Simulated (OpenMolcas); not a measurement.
**CH5BClNO (SMILES NB(Cl)CO), step by step**

We compute the energy (HF/ANO-R0), then the energy (CASSCF(2,2)/ANO-R1), then an energy scan (CASPT2(2,2)/ANO-R1), then an energy scan (SC-NEVPT2(2,2)/ANO-R1), then an energy scan (MC-PDFT[tPBE](2,2)/ANO-R1) of CH5BClNO. 

Program for the calculation: OpenMolcas 26.06.

### 1 Starting point

CH5BClNO: 10 atoms, total charge 0, spin state singlet. SMILES: `NB(Cl)CO`. Geometry: relaxed at PBE0-D4/def2-TZVP. This is a higher conformer, about 10 kJ/mol above the lowest found by a separate search.

Bond lengths: N1–B2 1.386 Å, B2–Cl3 1.784 Å, B2–C4 1.577 Å, C4–O5 1.413 Å, N1–H6 1.005 Å, N1–H7 1.006 Å, C4–H8 1.096 Å, C4–H9 1.105 Å, O5–H10 0.962 Å. Some angles: N1–B2–Cl3 118.3°, N1–B2–C4 123.5°, Cl3–B2–C4 118.2°, B2–C4–O5 116.0°, B2–N1–H6 123.2°, B2–N1–H7 122.4°, B2–C4–H8 109.8°, B2–C4–H9 107.4°, O5–C4–H8 107.3°, O5–C4–H9 110.4°.

### 2 A single-point energy at HF/ANO-R0 (sfX2C) (run 1)

The input, mol.xyz:

```xyz
10

N     -1.481300     0.770100     0.263800
B     -0.131200     0.458300     0.272600
Cl     0.978400     1.531400     1.166200
C      0.484800    -0.764800    -0.509200
O      1.724500    -1.243900    -0.030200
H     -1.860400     1.585400     0.713900
H     -2.164100     0.196600    -0.201200
H     -0.217400    -1.606600    -0.495200
H      0.570000    -0.469000    -1.570200
H      2.179800    -0.508700     0.392200
```

The input, step1.inp:

```
&GATEWAY
  Coord = mol.xyz
  Basis = ANO-R0
  Group = NoSym

&SEWARD

&SCF
  PrOrbitals = 0

&LOCALISATION
  Occupied
  Freeze
  Pipek-Mezey

&LOCALISATION
  FileOrb = $Project.LocOrb
  Virtual
  Pipek-Mezey
```

The run is started by

```bash
$ export MOLCAS_MEM=1860
$ pymolcas step1.inp > step1.log
```

The log of the run:

```text
--- Start Module: gateway ---
[...]
--- Stop Module: gateway /rc=_RC_ALL_IS_WELL_ ---
[...]
      Basis functions           34
[...]
       Convergence after  12 Iterations
[...]
::    Total SCF energy                               -655.1755366591
[...]
      Total spin, S                                     0.0000000000
[...]
      Total electronic charge=   48.000000
      Total            charge=   -0.000000
[...]
      Dipole Moment (debye):
      Origin of the operator (angstrom)=    0.4722    0.4246    0.4269
                   X= -2.8771E+00               Y=  1.4046E+00               Z=  3.2304E-02           Total=  3.2018E+00
      Quadrupole Moment (debye*angstrom):
[...]
--- Start Module: localisation ---
[...]
--- Stop Module: localisation /rc=_RC_ALL_IS_WELL_ ---
--- Start Module: localisation ---
[...]
--- Stop Module: localisation /rc=_RC_ALL_IS_WELL_ ---
[...]
```

Run time: 3.9 s. Hardware: 1 thread of Intel Xeon Platinum 8375C at 2.90GHz (Ice Lake), shared host; peak memory 0.38 GiB.

### 3 The energy at CASSCF(2,2)/ANO-R1 (sfX2C, RICD fitting) (run 2)

mol.xyz is that of step 2.

The input, step2.input:

```
* CH5BClNO CASSCF
>>> EXPORT MOLCAS_PRINT=2

&GATEWAY
  Coord=mol.xyz
  Basis=ANO-R0
  Group=NoSym

&SEWARD

&RASSCF
  FileOrb=$CurrDir/step1.LocOrb
  Alter=2
  1 16 24
  1 25 33
  Spin=1
  Nactel=2 0 0
  Inactive=23
  Ras2=2
  OrbListing=Nothing
>>> COPY $Project.RunFile RUNFIL1
>>> COPY $Project.RasOrb INPORB

&GATEWAY
  Coord=mol.xyz
  Basis=ANO-R1
  Group=NoSym
  RICD

&SEWARD
>>> COPY $Project.RunFile RUNFIL2

&EXPBAS

&RASSCF
  FileOrb=$Project.ExpOrb
  Spin=1
  Nactel=2 0 0
  Inactive=23
  Ras2=2
  OrbListing=Nothing
  OrbAppear=Compact
```

The run is started by

```bash
$ export MOLCAS_MEM=1860
$ pymolcas step2.input > step2.log
```

The log of the run:

```text
--- Start Module: gateway ---
[...]
--- Stop Module: gateway /rc=_RC_ALL_IS_WELL_ ---
[...]
      Basis functions           34
[...]
      Number of active orbitals                  2
[...]
      Spin quantum number                      0.0
[...]
      Active orbitals                            2
[...]
      Number of CSFs                             3
[...]
      Number of root(s) required                 1
[...]
      Convergence after 13 iterations
[...]
      printout of CI-coefficients larger than  0.05 for root  1
      energy=    -655.185905
      conf/sym  11     Coeff  Weight
             1  20   0.99671 0.99342
             3  02  -0.08111 0.00658
      Natural orbitals and occupation numbers for root  1
      sym 1:   1.986843   0.013157
      ************************************************************************************************************************
      *                                                    Final results                                                     *
[...]
::    RASSCF root number  1 Total energy:   -655.18590482
[...]
      Basis functions           99
[...]
--- Start Module: expbas ---
[...]
--- Stop Module: expbas /rc=_RC_ALL_IS_WELL_ ---
--- Start Module: rasscf ---
[...]
      Convergence after 14 iterations
[...]
      Natural orbitals and occupation numbers for root  1
      sym 1:   1.986276   0.013724
      ************************************************************************************************************************
      *                                                    Final results                                                     *
[...]
::    RASSCF root number  1 Total energy:   -655.97386783
[...]
      Total electronic charge=   48.000000
      Total            charge=   -0.000000
[...]
      Dipole Moment (debye):
      Origin of the operator (angstrom)=    0.4722    0.4246    0.4269
                   X= -3.1448E+00               Y=  1.1167E+00               Z= -6.0105E-01           Total=  3.3909E+00
      Quadrupole Moment (debye*angstrom):
[...]
--- Stop Module: rasscf /rc=_RC_ALL_IS_WELL_ ---
[...]
```

Run time: 12 s. Hardware: 1 thread of Intel Xeon Platinum 8375C at 2.90GHz (Ice Lake), shared host; peak memory 0.38 GiB.

### 4 An energy scan at CASPT2(2,2)/ANO-R1 (sfX2C, RICD fitting, ipea shift 0.25 Eh, pt2 variant SS) (run 3)

The input, step3.input:

```
>>> COPY $CurrDir/step2.RasOrb $Project.RasOrb
>>> ForEach K in (1, 2, 3, 4, 5, 6, 7, 8, 9)

&GATEWAY
  Coord
  $CurrDir/point$K.xyz
  Basis
  ANO-R1
  Group
  NoSym
  RICD

&SEWARD

&RASSCF
  FileOrb
  $Project.RasOrb
  Spin
  1
  Nactel
  2 0 0
  Inactive
  23
  Ras2
  2
  OrbListing
  Nothing
  OrbAppear
  Compact

&CASPT2
  Imaginary
  0.2
  Frozen
  9
>>> EndDo
```

The run is started by

```bash
$ export MOLCAS_MEM=1860
$ pymolcas step3.input > step3.log
```

The log of the run:

```text
[...]
      Basis functions           99
[...]
      Number of active orbitals                  2
[...]
      Spin quantum number                      0.0
[...]
      Active orbitals                            2
[...]
      Number of CSFs                             3
[...]
      Number of root(s) required                 1
[...]
      Convergence after 10 iterations
[...]
      Natural orbitals and occupation numbers for root  1
      sym 1:   1.991713   0.008287
      ************************************************************************************************************************
      *                                                    Final results                                                     *
[...]
::    RASSCF root number  1 Total energy:   -655.95200790
[...]
::    CASPT2 Root  1     Total energy:   -656.67836732
[...]
      Convergence after 10 iterations
[...]
      Natural orbitals and occupation numbers for root  1
      sym 1:   1.986272   0.013728
      ************************************************************************************************************************
      *                                                    Final results                                                     *
[...]
      Convergence after 11 iterations
[...]
      Natural orbitals and occupation numbers for root  1
      sym 1:   1.781422   0.218578
      ************************************************************************************************************************
      *                                                    Final results                                                     *
[...]
      Convergence after 10 iterations
[...]
      Natural orbitals and occupation numbers for root  1
      sym 1:   1.557829   0.442171
      ************************************************************************************************************************
      *                                                    Final results                                                     *
[...]
      Convergence after  9 iterations
[...]
      Natural orbitals and occupation numbers for root  1
      sym 1:   1.280095   0.719905
      ************************************************************************************************************************
      *                                                    Final results                                                     *
[...]
::    RASSCF root number  1 Total energy:   -655.82689916
[...]
::    CASPT2 Root  1     Total energy:   -656.53054084
[...]
      Convergence after  8 iterations
[...]
::    RASSCF root number  1 Total energy:   -655.82378423
[...]
::    CASPT2 Root  1     Total energy:   -656.52555148
[...]
```

Run time: 83 s. Hardware: 1 thread of Intel Xeon Platinum 8375C at 2.90GHz (Ice Lake), shared host; peak memory 0.088 GiB.

The scan, from its lowest point:

```csv
C4–B2 (Å),energy (kJ/mol)
1.419,47.5
1.577,0.0
1.735,17.9
1.971,92.0
2.287,204.9
2.681,316.1
3.154,394.4
3.785,435.6
4.731,448.7
```

### 5 The energy along one coordinate at SC-NEVPT2(2,2)/ANO-R1 (sfX2C, RICD fitting, pt2 variant SC-NEVPT2) (run 4)

The input, step4.inp:

```
* CH5BClNO NEVPT2
>>> COPY $CurrDir/step2.RasOrb $Project.RasOrb
>>> ForEach K in (1, 2, 3, 4, 5, 6, 7, 8, 9)

&gateway
  coord=$CurrDir/point$K.xyz
  basis=ANO-R1
  group=NoSym
  ricd

&seward

&rasscf
  fileorb=$Project.RasOrb
  spin=1
  nactel=2 0 0
  inactive=23
  ras2=2
  orblisting=Nothing
  orbappear=Compact

&caspt2
  sc-nevpt2
  frozen=9
>>> EndDo
```

The run is started by

```bash
$ export MOLCAS_MEM=1860
$ pymolcas step4.inp > step4.log
```

The log of the run:

```text
[...]
      Basis functions           99
[...]
      Number of active orbitals                  2
[...]
      Spin quantum number                      0.0
[...]
      Active orbitals                            2
[...]
      Number of CSFs                             3
[...]
      Number of root(s) required                 1
[...]
      Convergence after 10 iterations
[...]
      printout of CI-coefficients larger than  0.05 for root  1
      energy=    -655.952008
      conf/sym  11     Coeff  Weight
             1  20   0.99793 0.99586
             3  02  -0.06437 0.00414
      Natural orbitals and occupation numbers for root  1
      sym 1:   1.991713   0.008287
      ************************************************************************************************************************
      *                                                    Final results                                                     *
[...]
::    RASSCF root number  1 Total energy:   -655.95200790
[...]
      E2 (Variational):          -0.7208001460
[...]
::    SC-NEVPT2 Root  1     Total energy:   -656.67276380
[...]
      Convergence after 10 iterations
[...]
      Natural orbitals and occupation numbers for root  1
      sym 1:   1.986272   0.013728
      ************************************************************************************************************************
      *                                                    Final results                                                     *
[...]
      Convergence after 11 iterations
[...]
      Natural orbitals and occupation numbers for root  1
      sym 1:   1.781422   0.218578
      ************************************************************************************************************************
      *                                                    Final results                                                     *
[...]
      Convergence after 10 iterations
[...]
      Natural orbitals and occupation numbers for root  1
      sym 1:   1.557829   0.442171
      ************************************************************************************************************************
      *                                                    Final results                                                     *
[...]
      Convergence after  9 iterations
[...]
::    RASSCF root number  1 Total energy:   -655.82689916
[...]
::    SC-NEVPT2 Root  1     Total energy:   -656.52552609
[...]
      Convergence after  8 iterations
[...]
::    RASSCF root number  1 Total energy:   -655.82378423
[...]
      E2 (Variational):          -0.6970536582
[...]
      Reference weight:           0.81088
[...]
::    SC-NEVPT2 Root  1     Total energy:   -656.52083789
[...]
```

It took 79 s on 1 thread of Intel Xeon Platinum 8375C at 2.90GHz (Ice Lake), shared host; peak memory 0.088 GiB.

The scan, from its lowest point:

```csv
C4–B2 (Å),energy (kJ/mol)
1.419,49.5
1.577,0.0
1.735,16.2
1.971,88.5
2.287,201.1
2.681,314.7
3.154,395.2
3.785,436.1
4.731,448.4
```

### 6 An energy scan at MC-PDFT[tPBE](2,2)/ANO-R1 (sfX2C, RICD fitting) (run 5)

The input, step5.inp:

```
>>> COPY $CurrDir/step2.RasOrb $Project.RasOrb
>>> ForEach K in (1, 2, 3, 4, 5, 6, 7, 8, 9)

&GATEWAY
 Coord = $CurrDir/point$K.xyz
 Basis = ANO-R1
 Group = NoSym
 RICD

&SEWARD

&RASSCF
 FileOrb = $Project.RasOrb
 Spin = 1
 Nactel = 2 0 0
 Inactive = 23
 Ras2 = 2
 OrbListing = Nothing
 OrbAppear = Compact

&MCPDFT
 KSDFT = T:PBE
>>> EndDo
```

The run is started by

```bash
$ export MOLCAS_MEM=1860
$ pymolcas step5.inp > step5.log
```

The log of the run:

```text
--- Start Module: gateway ---
[...]
      Basis functions           99
[...]
      Number of active orbitals                  2
[...]
      Spin quantum number                      0.0
[...]
      Active orbitals                            2
[...]
      Number of CSFs                             3
[...]
      Number of root(s) required                 1
[...]
      Convergence after 10 iterations
[...]
      printout of CI-coefficients larger than  0.05 for root  1
      energy=    -655.952008
      conf/sym  11     Coeff  Weight
             1  20   0.99793 0.99586
             3  02  -0.06437 0.00414
      Natural orbitals and occupation numbers for root  1
      sym 1:   1.991713   0.008287
      ************************************************************************************************************************
      *                                                    Final results                                                     *
[...]
::    RASSCF root number  1 Total energy:   -655.95200790
[...]
::    MCPDFT root number  1 Total energy:   -657.34744332
[...]
      Convergence after 10 iterations
[...]
      Natural orbitals and occupation numbers for root  1
      sym 1:   1.986272   0.013728
      ************************************************************************************************************************
      *                                                    Final results                                                     *
[...]
      Convergence after 11 iterations
[...]
      Natural orbitals and occupation numbers for root  1
      sym 1:   1.781422   0.218578
      ************************************************************************************************************************
      *                                                    Final results                                                     *
[...]
      Convergence after 10 iterations
[...]
      Natural orbitals and occupation numbers for root  1
      sym 1:   1.557829   0.442171
      ************************************************************************************************************************
      *                                                    Final results                                                     *
[...]
      Convergence after  9 iterations
[...]
::    RASSCF root number  1 Total energy:   -655.82689916
[...]
::    MCPDFT root number  1 Total energy:   -657.18924397
[...]
      Convergence after  8 iterations
[...]
::    RASSCF root number  1 Total energy:   -655.82378423
[...]
      Total electronic charge=   48.000000
      Total            charge=   -0.000000
[...]
::    MCPDFT root number  1 Total energy:   -657.18476591
[...]
```

Run time: 1.7 min. Hardware: 1 thread of Intel Xeon Platinum 8375C at 2.90GHz (Ice Lake), shared host; peak memory 0.088 GiB.

The scan, from its lowest point:

```csv
C4–B2 (Å),energy (kJ/mol)
1.419,43.6
1.577,0.0
1.735,18.9
1.971,92.4
2.287,206.2
2.681,324.3
3.154,412.9
3.785,459.0
4.731,470.8
```

### 7 Results

```
                                                   quantity          value
                             run 1, HF/ANO-R0: total energy  -655.17554 Eh
                            run 1, HF/ANO-R0: dipole moment         3.20 D
                              run 1, HF/ANO-R0: HOMO energy      -10.82 eV
                              run 1, HF/ANO-R0: LUMO energy        4.59 eV
                            run 1, HF/ANO-R0: HOMO–LUMO gap       15.41 eV
                    run 2, CASSCF(2,2)/ANO-R1: total energy  -655.97387 Eh
  run 2, CASSCF(2,2)/ANO-R1: dipole moment (CASSCF density)         3.39 D
       run 3, CASPT2(2,2)/ANO-R1: lowest energy of the scan  -656.69646 Eh
    run 4, SC-NEVPT2(2,2)/ANO-R1: lowest energy of the scan  -656.69163 Eh
run 5, MC-PDFT[tPBE](2,2)/ANO-R1: lowest energy of the scan  -657.36407 Eh
```

**Reading.** Mulliken charges (run 2, CASSCF(2,2)/ANO-R1) run from -0.42 on O5 to +0.25 on B2.
